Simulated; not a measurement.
# VTe8Mo3: further runs on a relaxed guess, part 2 of 2

The task, for VTe8Mo3: see whether it has a gap, which orbitals make up the states near it and how charge is shared and locate the band edges and the effective masses.

DFT PBE, scalar-relativistic, plane waves, PAW. Earlier steps stand in the parts before.

### 4 Levels beside the edges

The input, input.yaml:

```yaml
crystal:
  lattice:
    - [3.5677175132, 0.0, 0.0]
    - [-1.7838587566, 3.0897339999, 0.0]
    - [0.0, 0.0, 30.3757609477]
  atoms:
    - { symbol: V, position: [0.3333333333, 0.6666666667, 0.5], spin: 1.08 }
    - { symbol: Te, position: [0.3333333333, 0.6666666667, 0.1920334966] }
    - { symbol: Te, position: [0.3333333333, 0.6666666667, 0.6891880309] }
    - { symbol: Te, position: [0.6666666667, 0.3333333333, 0.9406104529] }
    - { symbol: Te, position: [0.6666666667, 0.3333333333, 0.4420026431] }
    - { symbol: Te, position: [0.3333333333, 0.6666666667, 0.3108119691] }
    - { symbol: Te, position: [0.3333333333, 0.6666666667, 0.8079665034] }
    - { symbol: Te, position: [0.6666666667, 0.3333333333, 0.0593895471] }
    - { symbol: Te, position: [0.6666666667, 0.3333333333, 0.5579973569] }
    - { symbol: Mo, position: [0.3333333333, 0.6666666667, 0.0] }
    - { symbol: Mo, position: [0.6666666667, 0.3333333333, 0.2514241195] }
    - { symbol: Mo, position: [0.6666666667, 0.3333333333, 0.7485758805] }
basis:
  ecutwfc: 420
kpoints:
  mp_grid: { grid: [12, 12, 2] }
hamiltonian:
  xc: pbe
scf:
  occupations: { method: gaussian, width: 0.1 }
output:
  forces: false
  stress: false
  eigenvalues: true
  populations: true
  eigenstates:
    kpoints:
      - [0.333333, 0.333333, 0.0]
      - [0.344689398, 0.327654801, 0.0]
      - [0.321976602, 0.339011199, 0.0]
      - [0.333333, 0.343167929, 0.0]
      - [0.333333, 0.323498071, 0.0]
      - [0.333333, 0.333333, 0.09668905]
      - [0.333333, 0.333333, -0.09668905]
      - [0.341363186, 0.336272252, 0.0]
      - [0.325302814, 0.330393748, 0.0]
      - [0.341363186, 0.329317907, 0.068369483]
      - [0.325302814, 0.337348093, -0.068369483]
      - [0.333333, 0.340287345, 0.068369483]
      - [0.333333, 0.326378655, -0.068369483]
      - [0.339889619, 0.335732889, 0.055823449]
      - [0.326776381, 0.330933111, -0.055823449]
      - [0.0, 0.440104, 0.0]
      - [0.011356398, 0.434425801, 0.0]
      - [-0.011356398, 0.445782199, 0.0]
      - [0.0, 0.449938929, 0.0]
      - [0.0, 0.430269071, 0.0]
      - [0.0, 0.440104, 0.09668905]
      - [0.0, 0.440104, -0.09668905]
      - [0.008030186, 0.443043252, 0.0]
      - [-0.008030186, 0.437164748, 0.0]
      - [0.008030186, 0.436088907, 0.068369483]
      - [-0.008030186, 0.444119093, -0.068369483]
      - [0.0, 0.447058345, 0.068369483]
      - [0.0, 0.433149655, -0.068369483]
      - [0.006556619, 0.442503889, 0.055823449]
      - [-0.006556619, 0.437704111, -0.055823449]
    e_range: [-1.604151, 1.604151]
magnetization:
  spin_polarized: true
checkpoint:
  read: start.run
  write: ck
  compress: false
  write_wavefunctions: false
  write_every: 100000
```

The run is started by

```
> dft run input.yaml --threads 4 --pin off --max-ram 8192MiB --backend cpu --events-out ev --progress --plain --runs-dir out
```

What it wrote:

```text
[... 37 lines left out ...]
SCF 1 converged in 3 iterations: F = -73623.473497 eV  dr2 = 9.55e-11
NSCF: frozen V_eff on 30 k-points
SCF converged after 3 iterations
Magnetization: 0.9843 μB (91.9922 up, 91.0078 down)
Absolute magnetization: 1.3619 μB (∫|ρ↑−ρ↓|, with the PAW one-centre terms)
Spin contamination: 0.0502 ħ² per cell (⟨S²⟩ above its minimum at these occupations)
Per-site moments (μB) at R_I (Å): [(0.9799494450316857, 1.1180580302128027), (3.9110354194689634e-5, 1.129482927161226), (0.00032587941578402483, 1.1294600326402477), (7.2006748803918085e-6, 1.1294740459998411), (-0.05707798197870725, 1.1180580302128031), (0.00032587941578385396, 1.1294600326402475), (3.911035419419135e-5, 1.1294829271612252), (7.200674880820191e-6, 1.1294740459998407), (-0.05707798197870683, 1.1180580302128027), (-1.9155261902018314e-5, 1.1294740459998407), (-0.0002898240580596003, 1.1294600326402475), (-0.00028982405805969425, 1.1294600326402477)]
Free energy (F): -73623.473497 eV
Harris-Foulkes:  -73623.473497 eV  (|F-HF|=5.82e-11)
Internal energy: -73623.470238 eV  (E = F + TS)
E sigma→0 (E₀):  -73623.471867 eV
Entropy (-TS):   -0.003260 eV (-0.272 meV/atom)
Fermi energy:    10.263300 eV
--- Per-component energies (eV) ---
  E_band       = -2698.837730
  E_kinetic    = 3104.859557
  E_local      = -18410.640725  (includes V_loc(G=0)·N_el)
  E_nonlocal   = -2093.546843
  E_hartree    = 10030.201683
  E_xc         = -1674.587630
  E_vxc        = -1684.753725  (∫ρ·V_xc dr)
  E_paw        = -48019.467897  (= ΣΔE_a)
  E_vpaw       = -3675.156759  (= ΣTr[D̂ρ^β])
  E_aug_tail   = -0.001079  (compensation charges beyond the density's cutoff)
  E_ewald      = -16560.287303
  E_smearing   = -0.003260  (= −TS)
  E_closure    = 0.000000  (closes the sum)
  Σ components = -73623.473497   (vs F -73623.473497, Δ=0.00e0)
--- Band table (eV; the first three rows and the last of 76) ---
  k-point 0 ↑: bands = ["-54.3728", "-50.5359", "-50.5111", "-50.5111", "-28.2674", "-28.2674", "-28.1361", "-26.3440", "-26.3440", "-26.3336", "-26.3336", "-26.3202", "-26.3202", "-26.3202", "-26.3202", "-26.3086", "-26.3086", "-26.3086", "-26.3086", "-26.2772", "-26.2772", "-26.2667", "-26.2667", "-26.2536", "-26.2536", "-26.2536", "-26.2536", "-26.2536", "-26.2448", "-26.2420", "-26.2420", "-26.2420", "-26.2420", "-26.2302", "-26.2301", "-26.2200", "-26.2200", "-26.1572", "-26.1572", "-26.1527", "-26.1527", "-26.0978", "-26.0978", "-26.0956", "-26.0956", "-26.0906", "-26.0791", "-24.6707", "-24.6457", "-24.6457", "-24.5561", "-24.5561", "-24.5314", "-24.5314", "-24.5314", "-24.5314", "-2.3668", "-2.3183", "-2.3017", "-2.2024", "-1.4575", "-1.3761", "-1.3569", "-1.2479", "5.0018", "5.2480", "5.3091", "5.6651", "7.8417", "8.4845", "8.5010", "8.5064", "8.5064", "8.5309", "8.5309", "8.5310", "8.5310", "8.9554", "8.9554", "9.2736", "9.2736", "9.2987", "9.2987", "9.2991", "9.2991", "9.4189", "9.5471", "9.7364", "9.7364", "10.0073", "10.0140", "10.1455", "13.1241", "13.1241", "13.1408", "13.1408", "13.1567", "13.1567", "13.1918", "13.1918", "13.1985", "13.1985", "13.4191", "13.4191", "13.4618", "13.4618", "13.4774", "13.4774", "15.2955", "15.8728", "15.9109"]
  k-point 1 ↑: bands = ["-54.3728", "-50.5359", "-50.5111", "-50.5111", "-28.2674", "-28.2674", "-28.1361", "-26.3440", "-26.3440", "-26.3336", "-26.3336", "-26.3202", "-26.3202", "-26.3202", "-26.3202", "-26.3086", "-26.3086", "-26.3086", "-26.3086", "-26.2772", "-26.2772", "-26.2667", "-26.2667", "-26.2536", "-26.2536", "-26.2536", "-26.2536", "-26.2536", "-26.2448", "-26.2420", "-26.2420", "-26.2420", "-26.2420", "-26.2302", "-26.2302", "-26.2200", "-26.2200", "-26.1572", "-26.1572", "-26.1527", "-26.1527", "-26.0978", "-26.0978", "-26.0956", "-26.0956", "-26.0906", "-26.0791", "-24.6707", "-24.6457", "-24.6457", "-24.5561", "-24.5561", "-24.5314", "-24.5314", "-24.5314", "-24.5314", "-2.3647", "-2.3280", "-2.2926", "-2.2039", "-1.4468", "-1.4066", "-1.3337", "-1.2512", "5.0479", "5.1106", "5.4617", "5.6001", "8.0148", "8.0590", "8.5064", "8.5064", "8.5309", "8.5309", "8.5310", "8.5310", "8.9554", "8.9554", "8.9976", "9.0331", "9.2736", "9.2736", "9.2987", "9.2987", "9.2992", "9.2992", "9.7364", "9.7364", "9.8074", "9.8293", "10.0887", "10.1337", "13.1239", "13.1239", "13.1415", "13.1415", "13.1561", "13.1561", "13.1916", "13.1916", "13.1988", "13.1988", "13.4189", "13.4189", "13.4622", "13.4622", "13.4771", "13.4771", "15.4448", "15.5057", "16.1944"]
  k-point 2 ↑: bands = ["-54.3726", "-50.5354", "-50.5106", "-50.5106", "-28.2697", "-28.2681", "-28.1364", "-26.3433", "-26.3426", "-26.3346", "-26.3324", "-26.3197", "-26.3197", "-26.3189", "-26.3189", "-26.3095", "-26.3094", "-26.3074", "-26.3074", "-26.2777", "-26.2774", "-26.2684", "-26.2668", "-26.2541", "-26.2541", "-26.2539", "-26.2539", "-26.2530", "-26.2441", "-26.2436", "-26.2436", "-26.2421", "-26.2421", "-26.2296", "-26.2296", "-26.2194", "-26.2194", "-26.1568", "-26.1561", "-26.1530", "-26.1517", "-26.0979", "-26.0976", "-26.0963", "-26.0954", "-26.0898", "-26.0785", "-24.6666", "-24.6416", "-24.6416", "-24.5642", "-24.5576", "-24.5395", "-24.5395", "-24.5328", "-24.5328", "-2.2747", "-2.2263", "-2.2101", "-2.1132", "-1.3917", "-1.3122", "-1.2916", "-1.1767", "5.1042", "5.3491", "5.4069", "5.7616", "7.7786", "8.2875", "8.3144", "8.3205", "8.3278", "8.4016", "8.5820", "8.6067", "8.6069", "8.7558", "8.9052", "9.0011", "9.1490", "9.1745", "9.1751", "9.2950", "9.3405", "9.5651", "9.5785", "9.6417", "9.8040", "10.0000", "10.0104", "10.0974", "12.6150", "12.7026", "12.7925", "12.8148", "12.8230", "12.9209", "12.9213", "12.9772", "12.9793", "13.1441", "13.2040", "13.2171", "13.2732", "13.2811", "13.2900", "13.2930", "15.6157", "16.2056", "16.2970"]
  k-point 37 ↓: bands = ["-53.3801", "-50.5276", "-50.5029", "-50.5029", "-27.2790", "-27.2667", "-27.2614", "-26.3463", "-26.3277", "-26.3235", "-26.3230", "-26.3222", "-26.3222", "-26.3044", "-26.3044", "-26.2988", "-26.2988", "-26.2975", "-26.2975", "-26.2952", "-26.2844", "-26.2717", "-26.2716", "-26.2712", "-26.2712", "-26.2606", "-26.2606", "-26.2475", "-26.2471", "-26.2471", "-26.2471", "-26.2470", "-26.2341", "-26.2238", "-26.2238", "-26.2095", "-26.2095", "-26.1635", "-26.1628", "-26.1616", "-26.1532", "-26.1168", "-26.1150", "-26.0965", "-26.0937", "-26.0890", "-26.0805", "-24.6560", "-24.6317", "-24.6317", "-24.6172", "-24.6036", "-24.5928", "-24.5928", "-24.5786", "-24.5786", "-0.1663", "-0.1416", "-0.1416", "-0.1005", "0.0742", "0.0990", "0.0990", "0.4401", "5.7330", "5.7742", "5.7939", "5.8752", "5.9001", "5.9004", "6.2114", "6.4027", "6.4361", "6.4659", "6.5271", "6.5292", "7.1370", "7.1507", "7.1533", "7.2452", "7.3782", "7.3854", "7.3883", "7.6541", "8.4576", "8.4829", "8.4837", "9.2159", "10.1314", "10.1766", "10.2006", "11.0822", "11.2092", "11.2343", "11.2343", "11.8873", "11.9096", "11.9497", "12.2209", "12.2468", "12.5550", "12.6029", "12.6260", "12.6264", "13.5207", "14.0169", "14.0360", "14.0373", "14.6173", "14.8691", "15.4313"]
--- Löwdin populations: 12 sites ---
  site symbol       q [e]    m [muB]
     0      V     12.5330     1.2057
     1     Te     15.8909     0.0001
     2     Te     15.8852     0.0005
     3     Te     15.8892     0.0000
     4     Te     16.1189    -0.1255
     5     Te     15.8852     0.0005
     6     Te     15.8909     0.0001
     7     Te     15.8892     0.0000
     8     Te     16.1189    -0.1255
     9     Mo     14.0287    -0.0000
    10     Mo     14.0289    -0.0004
    11     Mo     14.0289    -0.0004
  spilling = 0.004437 (of n_electrons = 183.000000)
```

Run time: 5.5 min. Hardware: 4 threads of AMD EPYC (Zen 3), shared host; peak memory 2.2 GiB.

The search puts the valence top at k = (0.333, 0.333, 0.000) and the conduction bottom at (0.000, 0.440, 0.000), 0.10 eV apart.

Curvature masses (electron masses; step 0.02 1/Å; n/a where the band is flat or the point is no extremum):

```
 carrier   band     x     y     z  [110]  [101]  [011]  [111]
    hole  92 up  0.69  0.69  2.75   0.69   1.10   1.10   0.92
    hole  91 dn  0.66  0.66   n/a   0.66   1.31   1.31   0.99
electron  92 dn  0.11  4.73   n/a   0.22   0.22   9.43   0.32
```

Spin-orbit coupling is left out. With atoms this heavy it can split or remix the bands at the edges, so these masses can change.

### 5 Outcome

What follows sums up all 2 parts.

```
                                     quantity                                                                                   value
                                          gap                                                           0.10 eV, indirect on the path
                            gap over the zone                                                                       0.10 eV, indirect
valence top, conduction bottom (fractional k)                                            (0.333, 0.333, 0.000), (0.000, 0.440, 0.000)
                                  hole masses  0.66 to 2.75 m0 along the directions sampled, bands without a fitted extremum left out
                              electron masses  0.11 to 9.43 m0 along the directions sampled, bands without a fitted extremum left out
```

What this shows: The gap is 0.10 eV, with the valence top at K and the conduction bottom between Γ and M on the path. Of the projected weight, the top eV of the valence band is Te 5p (43 %) and Mo 4d (41 %), and the lowest eV of the conduction band V 3d (74 %). The two spin channels have gaps of 0.49 and 0.12 eV. Electron masses come out at 0.11 to 9.43 and hole masses at 0.66 to 2.75 m0. These cover the sampled directions only, and leave out those where a band is flat or has no extremum. Spin-orbit coupling is left out, which matters for the bands of Te. Other magnetic orders were not searched.
